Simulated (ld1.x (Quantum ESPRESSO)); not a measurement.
# Pseudopotential generation for gallium: TM, LDA (PZ)

Aim: build the potential from the settings below, then test how well it stands in for the atom: other configurations, scattering, ghost states and the plane-wave cutoff that it needs.

The numbers are computed with ld1.x (Quantum ESPRESSO) 7.5 (LDA (PZ), scalar-relativistic, spin-unpolarised reference atom).

**1. The atom and the settings**

Typed settings, in words:

| Quantity | Value |
| --- | --- |
| element | gallium (Ga, Z = 31) |
| type | norm-conserving Troullier–Martins (Kleinman–Bylander form) |
| frozen core | [Ar] 3d10 |
| valence charge | 3 |
| reference configuration | 4s1.75 4p1.25 |
| partial waves | 4s (bound): rc 1.70 bohr; 4p (bound): rc 1.90 bohr |
| local potential | all-electron potential smoothed inside 1.30 bohr (lloc = -1) |
| core correction | a·sin(br)/r model core, default radius (core density twice the valence density) |

The nodes and maxima of the atom's own shells, from an earlier all-electron run, set the scale for the radii.

All-electron outer shells of the reference configuration (LDA (PZ), scalar-relativistic, ld1.x):

```
shell  level (eV)  outermost node (bohr)  outermost maximum (bohr)
   3p      -99.16                   0.24                      0.56
   3d      -19.89                      –                      0.53
   4s       -9.47                   0.81                      1.87
   4p       -2.94                   0.87                      2.50
```

**2. The generation run**

File Ga.in:

```
 &input
   title='Ga', zed=31., rel=1, dft='PZ', iswitch=3,
   config='[Ar] 3d10 4s1.75 4p1.25',
   nld=2, rlderiv=2.05, eminld=-3.0, emaxld=5.0, deld=0.02
 /
 &inputp
   pseudotype=2, tm=.true., lloc=-1, rcloc=1.30,
   nlcc=.true.,
   file_pseudopw='Ga.UPF', file_wfcaegen='ae.wfc', file_wfcncgen='nc.wfc', file_beta='beta', file_chi='chi'
 /
2
4S  1  0   1.75   0.00  1.70  1.70  0.0
4P  2  1   1.25   0.00  1.90  1.90  0.0
 &test
   configts(1)='4s1.75 4p1.25'
 /
```

Run with:

```bash
$ ld1.x < Ga.in > Ga.out
```

Output in Ga.out (without the banner and most projector matrices):

```text
     Program LD1 v.7.5
     --------------------------- All-electron run ----------------------------

     Ga
     scalar relativistic calculation

     atomic number is 31.00
     dft =PZ   lsd =0 sic =0 latt =0  beta=0.20 tr2=1.0E-14
     Exchange-correlation= PZ
                           (   1   1   0   0   0   0   0)
     mesh =1205 r(mesh) = 101.09016 a.u. xmin = -7.00 dx = 0.01250
     1 Ry =  13.60569312 eV, c = 137.03599908

     n l     nl                  e(Ry)          e(Ha)          e(eV)
     1 0     1S 1( 2.00)      -750.5093      -375.2546    -10211.1991
     2 0     2S 1( 2.00)       -92.6487       -46.3243     -1260.5496
     2 1     2P 1( 6.00)       -80.7530       -40.3765     -1098.7001
     3 0     3S 1( 2.00)       -10.8728        -5.4364      -147.9321
     3 1     3P 1( 6.00)        -7.2878        -3.6439       -99.1554
     3 2     3D 1(10.00)        -1.4619        -0.7310       -19.8906
     4 0     4S 1( 1.75)        -0.6961        -0.3480        -9.4703
     4 1     4P 1( 1.25)        -0.2163        -0.1081        -2.9427

     final scf error:  6.8E-15 reached in  31 iterations

     Etot =   -3882.117332 Ry,   -1941.058666 Ha,  -52818.897093 eV

     Ekin =    3946.599213 Ry,    1973.299607 Ha,   53696.217774 eV
     Encl =   -9360.352744 Ry,   -4680.176372 Ha, -127354.086964 eV
     Eh   =    1676.805497 Ry,     838.402749 Ha,   22814.101025 eV
     Exc  =    -145.169299 Ry,     -72.584649 Ha,   -1975.128928 eV

     normalization and overlap integrals

     s(1S/1S) =  1.000000  <r> =   0.0487  <r2> =    0.0032  r(max) =   0.0319
     s(2S/2S) =  1.000000  <r> =   0.2182  <r2> =    0.0562  r(max) =   0.1833
     s(2P/2P) =  1.000000  <r> =   0.1909  <r2> =    0.0447  r(max) =   0.1464
     s(3S/3S) =  1.000000  <r> =   0.6531  <r2> =    0.4929  r(max) =   0.5647
     s(3P/3P) =  1.000000  <r> =   0.6799  <r2> =    0.5459  r(max) =   0.5647
     s(3D/3D) =  1.000000  <r> =   0.8102  <r2> =    0.8616  r(max) =   0.5305
     s(4S/4S) =  1.000000  <r> =   2.3162  <r2> =    6.2428  r(max) =   1.8748
     s(4P/4P) =  1.000000  <r> =   3.3186  <r2> =   13.2543  r(max) =   2.4993

     ------------------------ End of All-electron run ------------------------

     --------------------- Generating NC pseudopotential ---------------------

      Generating local potential from pseudized AE potential:
      Matching radius rcloc =   1.3000

      Local pseudo, rcloc= 1.305 Estimated cut-off energy=    14.46 Ry

      Computing core charge for nlcc:

       r > 1.55 : true rho core
       r < 1.55 : rho core = a sin(br)/r    a=   2.78  b=   1.71

      Integrated core pseudo-charge :   3.42

      Wfc   4S  rcut= 1.718  Using Troullier-Martins method

      Wfc   4P  rcut= 1.898  Using Troullier-Martins method

     ------------------- End of pseudopotential generation -------------------

     [... the all-electron block is printed once more ...]


     Computing logarithmic derivative in   2.05913
     Computing logarithmic derivative in   2.05913
     Computing the partial wave expansion
     R is outside the sphere for l=    0 j= 0.00
     R is outside the sphere for l=    1 j= 0.00

     ---------------------- Testing the pseudopotential ----------------------

     Ga
     scalar relativistic calculation

     atomic number is 31.00   valence charge is  3.00
     dft =PZ   lsd =0 sic =0 latt =0  beta=0.20 tr2=1.0E-14
     mesh =1205 r(mesh) = 101.09016 xmin = -7.00 dx = 0.01250

     n l     nl             e AE (Ry)        e PS (Ry)    De AE-PS (Ry)
     1 0     4S   1( 1.75)       -0.69606       -0.69606        0.00000
     2 1     4P   1( 1.25)       -0.21628       -0.21628       -0.00000

     eps = 9.9E-18  iter =  4

     Etot =   -3882.117332 Ry,   -1941.058666 Ha,  -52818.897093 eV
     Etotps =    -7.226997 Ry,      -3.613499 Ha,     -98.328306 eV

     Ekin =       1.529504 Ry,       0.764752 Ha,      20.809959 eV
     Encl =      -8.436462 Ry,      -4.218231 Ha,    -114.783912 eV
     Ehrt =       3.011889 Ry,       1.505945 Ha,      40.978843 eV
     Ecxc =      -4.653567 Ry,      -2.326783 Ha,     -63.315002 eV
     (Ecc =      -2.962458 Ry,      -1.481229 Ha,     -40.306289 eV)
     Epseu=       1.321638 Ry,       0.660819 Ha,      17.981806 eV

     ---------------------- End of pseudopotential test ----------------------
```

It took 2.3 s on 1 thread, shared host. This counts the later configuration tests of the new file too.

Partial waves on a coarse radial grid (AE all-electron, PS pseudo):

```tsv
r (bohr)	4s AE	4s PS
0.095	0.1199	0.0162
0.190	0.1571	0.0333
0.285	-0.0638	0.0521
0.380	-0.2511	0.0739
0.475	-0.3207	0.0996
0.570	-0.2883	0.1304
0.665	-0.1925	0.1674
0.760	-0.0663	0.2115
0.855	0.0680	0.2630
0.950	0.1972	0.3213
1.045	0.3140	0.3847
1.140	0.4151	0.4504
1.235	0.4997	0.5145
1.330	0.5682	0.5731
1.425	0.6218	0.6229
1.520	0.6617	0.6619
1.615	0.6899	0.6899
1.710	0.7077	0.7077
1.805	0.7169	0.7169
1.900	0.7185	0.7185
1.995	0.7140	0.7140
2.090	0.7044	0.7044
2.185	0.6906	0.6906
2.280	0.6736	0.6736
2.375	0.6540	0.6540
2.470	0.6325	0.6325
```

(Continued in part 2 of 2.)
